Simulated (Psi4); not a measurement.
# H2 (SMILES [H][H]): CCSD(T)/STO-3G (sweep point 1)

What is the vertical singlet–triplet gap of H2 at CCSD(T)/STO-3G (sweep point 1)? 

The calculation is run with Psi4 1.11.

**1. The system as given**

The species is H2 (2 atoms), meant as a singlet with charge 0. As SMILES, `[H][H]`. Geometry: relaxed at PBE0-D4/def2-TZVP.

Bond lengths: H1–H2 0.746 Å.

**2. A single-point energy at CCSD(T)/STO-3G (sweep point 1)**

Contents of calc.py:

```python
import psi4

psi4.set_memory(1600000000)
psi4.set_num_threads(1)
psi4.core.set_output_file('output.dat', False)

molecule = psi4.geometry("""
H      0.319300    -0.099200     0.165500
H     -0.319300     0.099200    -0.165500
units angstrom
symmetry c1
""")

psi4.set_options({
    'basis': 'STO-3G',
    'puream': True,
    'scf_type': 'pk',
    'num_frozen_docc': 0,
})

e, wfn = psi4.energy('ccsd(t)', return_wfn=True)
print('E =', round(e, 9))
```

Command:

```console
python calc.py
```

output.dat:

```text
[...]
  Running in c1 symmetry.
[...]
  Nuclear repulsion =    0.709214241018519
[...]
  Multiplicity = 1
[...]
  Nalpha       = 1
  Nbeta        = 1
[...]
    Number of basis functions: 2
[...]
   @RHF iter   1:    -1.11640556836649   -3.99872e-01   1.55992e-16 DIIS
   @RHF iter   2:    -1.11640556836649   -2.22045e-16   5.19975e-17 DIIS
[...]
    Orbital Energies [Eh]
    ---------------------
    Doubly Occupied:
       1A     -0.576018
    Virtual:
       2A      0.664830
    Final Occupation by Irrep:
              A
    DOCC [     1 ]
    NA   [     1 ]
    NB   [     1 ]
  @RHF Final Energy:    -1.11640556836649
   => Energetics <=
    Nuclear Repulsion Energy =              0.7092142410185193
    One-Electron Energy =                  -2.4992030418258366
    Two-Electron Energy =                   0.6735832324408315
    Total Energy =                         -1.1164055683664860
[...]
 Multipole Moments:
 ------------------------------------------------------------------------------------
     Multipole            Electronic (a.u.)      Nuclear  (a.u.)        Total (a.u.)
 ------------------------------------------------------------------------------------
 L = 1.  Multiply by 2.5417464519 to convert [e a0] to [Debye]
 Dipole X            :         -0.0000000            0.0000000           -0.0000000
 Dipole Y            :         -0.0000000            0.0000000           -0.0000000
 Dipole Z            :         -0.0000000            0.0000000           -0.0000000
 Magnitude           :                                                    0.0000000
[...]
      * MP2 total energy                      =   -1.129687677186876
[...]
      * CCSD total energy                     =   -1.137200209683384
[...]
      * CCSD(T) total energy                  =   -1.137200209683384
```

The script printed:

```text
E = -1.13720021
```

Wall time 1 s (1 thread of Intel Xeon 6975P-C (Granite Rapids), shared host); peak memory 0.14 GiB.

**3. The triplet at the same level**

Contents of calc.py:

```python
import psi4

psi4.set_memory('1600 MB')
psi4.set_num_threads(1)
psi4.core.set_output_file('psi4.out', False)

mol = psi4.geometry("""
0 3
H      0.319300    -0.099200     0.165500
H     -0.319300     0.099200    -0.165500
symmetry c1
""")

psi4.set_options({
    'reference': 'uhf',
    'puream': True,
    'scf_type': 'pk',
    'num_frozen_docc': 0,
    'maxiter': 150,
})

e = psi4.energy("ccsd(t)/STO-3G")
print(f'ccsd(t)/STO-3G energy: {e:.10f} Eh')
for k, v in sorted(psi4.core.scalar_variables().items()):
    print(f'{k:45s} {v:18.10f}')
```

Command:

```console
python calc.py
```

psi4.out:

```text
[...]
  Running in c1 symmetry.
[...]
  Nuclear repulsion =    0.709214241018519
[...]
  Multiplicity = 3
[...]
  Nalpha       = 2
  Nbeta        = 0
[...]
    Number of basis functions: 2
[...]
   @UHF iter   1:    -0.53820142172408    1.78332e-01   0.00000e+00 DIIS
   @UHF iter   2:    -0.53820142172408    0.00000e+00   0.00000e+00 DIIS
[...]
   @S^2 Observed:                2.000000000E+00
[...]
    Orbital Energies [Eh]
    ---------------------
    Alpha Occupied:
       1A     -0.768512     2A      0.002186
    Alpha Virtual:
    Beta Occupied:
    Beta Virtual:
       1A      0.086626     2A      0.880262
    Final Occupation by Irrep:
              A
[...]
  @UHF Final Energy:    -0.53820142172408
   => Energetics <=
    Nuclear Repulsion Energy =              0.7092142410185193
    One-Electron Energy =                  -1.7285053785030615
    Two-Electron Energy =                   0.4810897157604673
    Total Energy =                         -0.5382014217240750
  UHF NO Occupations:
  HONO-1 :    1  A 1.0000000
  HONO-0 :    2  A 1.0000000
[...]
 Multipole Moments:
 ------------------------------------------------------------------------------------
     Multipole            Electronic (a.u.)      Nuclear  (a.u.)        Total (a.u.)
 ------------------------------------------------------------------------------------
 L = 1.  Multiply by 2.5417464519 to convert [e a0] to [Debye]
 Dipole X            :         -0.0000000            0.0000000           -0.0000000
 Dipole Y            :         -0.0000000            0.0000000           -0.0000000
 Dipole Z            :         -0.0000000            0.0000000           -0.0000000
 Magnitude           :                                                    0.0000000
[...]
      * MP2 total energy                      =   -0.538201421724074
[...]
      * CCSD total energy                     =   -0.538201421724074
[...]
      * CCSD(T) total energy                     =   -0.538201421724074
```

Run time: 1 s. Hardware: 1 thread of Intel Xeon 6975P-C (Granite Rapids), shared host; peak memory 0.14 GiB.

**4. Summary of results**

At CCSD(T)/STO-3G (sweep point 1):

| quantity | value |
| --- | --- |
| singlet: total energy | -1.13720 Eh |
| singlet: HOMO energy (Hartree–Fock orbitals) | -15.67 eV |
| singlet: LUMO energy (Hartree–Fock orbitals) | 18.09 eV |
| singlet: HOMO–LUMO gap (Hartree–Fock orbitals) | 33.77 eV |
| singlet: correlation energy | -20.8 mEh |
| singlet: T1 diagnostic | 0.000 |
| triplet: total energy | -0.53820 Eh |
| triplet: HOMO energy (Hartree–Fock orbitals) (highest over α and β) | 0.06 eV |
| triplet: ⟨S²⟩ of the reference determinant | 2.000 |
| vertical energy of the triplet above the singlet | 16.300 eV |

At this shape the triplet lies 16.30 eV (376 kcal/mol) above the singlet. In a minimal basis such a difference can be off by several eV, whatever the method.
